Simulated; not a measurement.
# CuBiSeO (P4/nmm): relaxation of cell and ions in Python

What cell does CuBiSeO (P4/nmm) relax to? Wanted for CuBiSeO (P4/nmm): a relaxation of cell and ions.

Computed with an electronic-structure code through its Python package. Level of theory: DFT r2SCAN, plane waves, norm-conserving potentials.

## (1) Starting point

The structure is tetragonal, space group P4/nmm (No. 129). The conventional cell has a = 3.950 Å, b = 3.950 Å, c = 9.068 Å, α = 90.00°, β = 90.00°, γ = 90.00°. Cu (site symmetry -4m2) is surrounded by 4 Se at 2.52 Å and 4 Cu at 2.79 Å. Around Bi (site symmetry 4mm) lie 4 O at 2.35 Å. Se (site symmetry 4mm) is surrounded by 4 Cu at 2.52 Å. Around O (site symmetry -4m2) lie 4 Bi at 2.35 Å.

No structure file is read: the coordinates are typed or built in the script.

## (2) Script

Contents of cubiseo_vcrelax.py:

```python
# -*- coding: utf-8 -*-
'''Relax cell and ions of CuBiSeO.'''

from dataclasses import dataclass
import json

import dft as az
from ase import Atoms
from ase.data import atomic_numbers
from ase.neighborlist import neighbor_list
import matplotlib.pyplot as plt
import numpy as np
import spglib


@dataclass(frozen=True)
class RunConfig:
    xc: str = 'r2SCAN'
    kgrid: tuple[int, ...] = (4, 4, 2)
    occupations: str = 'Fixed'
    force_tol: float = 0.01


opts = RunConfig()

def edges_and_angles(cell):
    cell = np.asarray(cell)
    a, b, c = np.linalg.norm(cell, axis=1)
    cosines = cell[1] @ cell[2] / (b * c), cell[0] @ cell[2] / (a * c), cell[0] @ cell[1] / (a * b)
    return (a, b, c, *np.degrees(np.arccos(cosines)))

lattice = az.Lattice.of(
    (3.949713, 0.0, 0.0),
    (0.0, 3.949713, 0.0),
    (0.0, 0.0, 9.067505),
)
sites = [
    ('Cu', (0.0, 0.0, 0.5)),
    ('Cu', (0.5, 0.5, 0.5)),
    ('Bi', (0.0, 0.5, 0.860179)),
    ('Bi', (0.5, 0.0, 0.139821)),
    ('Se', (0.5, 0.0, 0.672824)),
    ('Se', (0.0, 0.5, 0.327176)),
    ('O', (0.5, 0.5, 0.0)),
    ('O', (0.0, 0.0, 0.0)),
]
structure = az.Crystal(lattice=lattice)
for symbol, position in sites:
    structure = structure.atom(symbol, position)

# only the volume may change
base = (
    structure.calculation()
    .functional(opts.xc)
    .pseudopotentials('nc')
    .accuracy('low')
    .kpoints(*opts.kgrid)
    .occupations(opts.occupations)
    .mixing('msr1')
    .relax(force_tolerance=opts.force_tol, fix_cell=['shape'])
    .density()
    .band_table()
)
result = base.run(events_out='events.ndjson')
with open('events.ndjson') as stream:
    events = [json.loads(line) for line in stream]
steps = [e['data'] for e in events if e['event'] == 'relax_step']
data = result.report
for s in steps:
    flag = '' if s['accepted'] else '  (rejected)'
    print('step %2d  E = %.5f eV  largest force component = %.4f eV/A%s' % (s['step'], s['lagrangian_ev'], s['allowed_force_max_ev_ang'], flag))

first, last = steps[0], steps[-1]
symbols = [site.symbol for site in result.lattice.sites]
print(f'energy gained {first["lagrangian_ev"] - last["lagrangian_ev"]:.4f} eV in {len(steps) - 1} steps')
for label, vectors in (('before', first['cell_ang']), ('after', result.lattice.cell_ang)):
    print(label, 'a b c (A) {:.4f} {:.4f} {:.4f}  angles {:.2f} {:.2f} {:.2f}'.format(*edges_and_angles(vectors)), f' V = {abs(np.linalg.det(vectors)):.3f} A^3')
print('final stress xx yy zz (GPa, compression positive):', np.round(np.diag(data['stress_gpa']), 3) + 0.0)

fig, (top, bottom) = plt.subplots(2, 1, sharex=True, figsize=(4.5, 4))
top.plot([s['lagrangian_ev'] - last['lagrangian_ev'] for s in steps], 'o-')
top.set_ylabel('E - E(final) (eV)')
bottom.semilogy([max(s['allowed_force_max_ev_ang'], 1e-6) for s in steps], 's-')
bottom.set(xlabel='step', ylabel='largest force (eV/A)')
fig.tight_layout()
fig.savefig('relax.png', dpi=100)

final = Atoms(symbols, positions=last['positions_ang'], cell=result.lattice.cell_ang, pbc=True)
i, j, d = neighbor_list('ijd', final, 4.5)
print('neighbours within 1.15 times the shortest distance of each atom (A)')
for atom in range(len(final)):
    near = [m for m in np.argsort(d) if i[m] == atom]
    shell = [m for m in near if d[m] < 1.15 * d[near[0]]]
    print(f'{symbols[atom]}{atom} ({len(shell)}):', ', '.join(f'{symbols[j[m]]} {d[m]:.3f}' for m in shell))

fractions = [site.position_frac for site in result.lattice.sites]
numbers = [atomic_numbers[s] for s in symbols]
for tolerance in (1e-3, 1e-2, 1e-1):
    print(f'space group at {tolerance} A:', spglib.get_spacegroup((result.lattice.cell_ang, fractions, numbers), symprec=tolerance))

print('atom   start x y z (A)              end x y z (A)')
for symbol, a, b in zip(symbols, first['positions_ang'], last['positions_ang']):
    print(f'{symbol:3s}', ' '.join(f'{v:8.4f}' for v in a), '  ', ' '.join(f'{v:8.4f}' for v in b))

n_atoms = len(data['lattice']['sites'])
print('F =', round(data['free_energy_ev'], 4), 'eV for', n_atoms, 'atoms')
print('E(sigma -> 0) =', round(data['energy_sigma0_ev'], 4), 'eV, TS =', round(data['entropy_ts_ev'], 5), 'eV')
print('closed by', data['closed_by'], 'after', data['n_iterations'], 'iterations')

rho = result.density()
total = sum(ch.density_e_per_ang3 for ch in rho.channels[:2]) if len(rho.channels) < 3 else rho.channels[0].density_e_per_ang3
print('grid', rho.dims, 'electrons', round(float(total.mean() * rho.cell_volume_ang3), 4))
print(f'density range {total.min():.4f} to {total.max():.4f} e/A^3')
print(np.array2string(total[:: max(rho.dims[0] // 8, 1), :: max(rho.dims[1] // 8, 1), 0], precision=3, suppress_small=True))

# band edges over the mesh points; the true edges can lie between them
levels = np.array(data['eigenvalues_ev'])
filled = round(data['n_electrons'] / 2)
top, bottom = levels[:, filled - 1], levels[:, filled]
print('top of band', filled, 'at k =', data['kpoints_frac'][top.argmax()], f'{top.max():.4f} eV')
print('bottom of band', filled + 1, 'at k =', data['kpoints_frac'][bottom.argmin()], f'{bottom.min():.4f} eV')
print(f'gap by band count {bottom.min() - top.max():.3f} eV, least direct gap {(bottom - top).min():.3f} eV')
```

## (3) The input behind the calls

The engine receives this input:

```yaml
crystal:
  lattice:
    - [3.949713, 0.0, 0.0]
    - [0.0, 3.949713, 0.0]
    - [0.0, 0.0, 9.067505]
  atoms:
    - { symbol: Cu, position: [0.0, 0.0, 0.5] }
    - { symbol: Cu, position: [0.5, 0.5, 0.5] }
    - { symbol: Bi, position: [0.0, 0.5, 0.860179] }
    - { symbol: Bi, position: [0.5, 0.0, 0.139821] }
    - { symbol: Se, position: [0.5, 0.0, 0.672824] }
    - { symbol: Se, position: [0.0, 0.5, 0.327176] }
    - { symbol: O, position: [0.5, 0.5, 0.0] }
    - { symbol: O, position: [0.0, 0.0, 0.0] }
accuracy: low
kpoints:
  mp_grid:
    grid: [4, 4, 2]
hamiltonian:
  xc: r2scan
  pseudopotentials:
    kind: nc
scf:
  mixing:
    algorithm: msr1
  occupations:
    method: fixed
relax:
  f_tol: 0.01
  cell:
    fix: [shape]
output:
  write_density: true
  eigenvalues: true
```

## (4) Launch

On the command line:

```bash
$ python cubiseo_vcrelax.py
```

Q: Predict the main results. Wanted: free energy; moves of the relaxation; energy gained; last largest force component; relaxed conventional cell; space group at the end.

As calculated:

| quantity | value |
| --- | --- |
| free energy | -24537.8537 eV (-3067.2317 eV/atom) |
| moves of the relaxation | 4 |
| energy gained (ahead of the last change of basis) | 3.4 meV/atom |
| last largest force component | 0.0002 eV/Å |
| relaxed conventional cell | a = 3.918 Å, b = 3.918 Å, c = 8.994 Å, α = 90.00°, β = 90.00°, γ = 90.00° |
| space group at the end | P4/nmm |

What this shows: The volume shrank by 2.4 % over 4 moves, and the space group stayed P4/nmm. Reading the output:
- The run is spin-unpolarised.
- Spin-orbit coupling, left out here, can change this gap by several tenths of an eV, and inverted bands can meet off the mesh.
- Such functionals run on norm-conserving files made under PBE, which can move pressures by some GPa.
- Energies along a relaxation are free energies. Rows at an unchanged volume are solved on a plane-wave basis chosen afresh for that cell, so the energy jumps there and such rows are no steps of the walk.
- Without a Hubbard U or exact exchange, semilocal functionals often make such 3d compounds metallic or too weakly gapped.
- The fields are valence quantities on the plane-wave grid; their values near the nuclei depend on the potentials.
- The structure comes from a database of computed cells and needn't be a stable or known phase.

Cost: two timed runs behind this (inputs of 8 atoms) needed 10 min of wall time each, on one thread of Arm Neoverse V2. The hosts were shared with other jobs. The program was a development build.
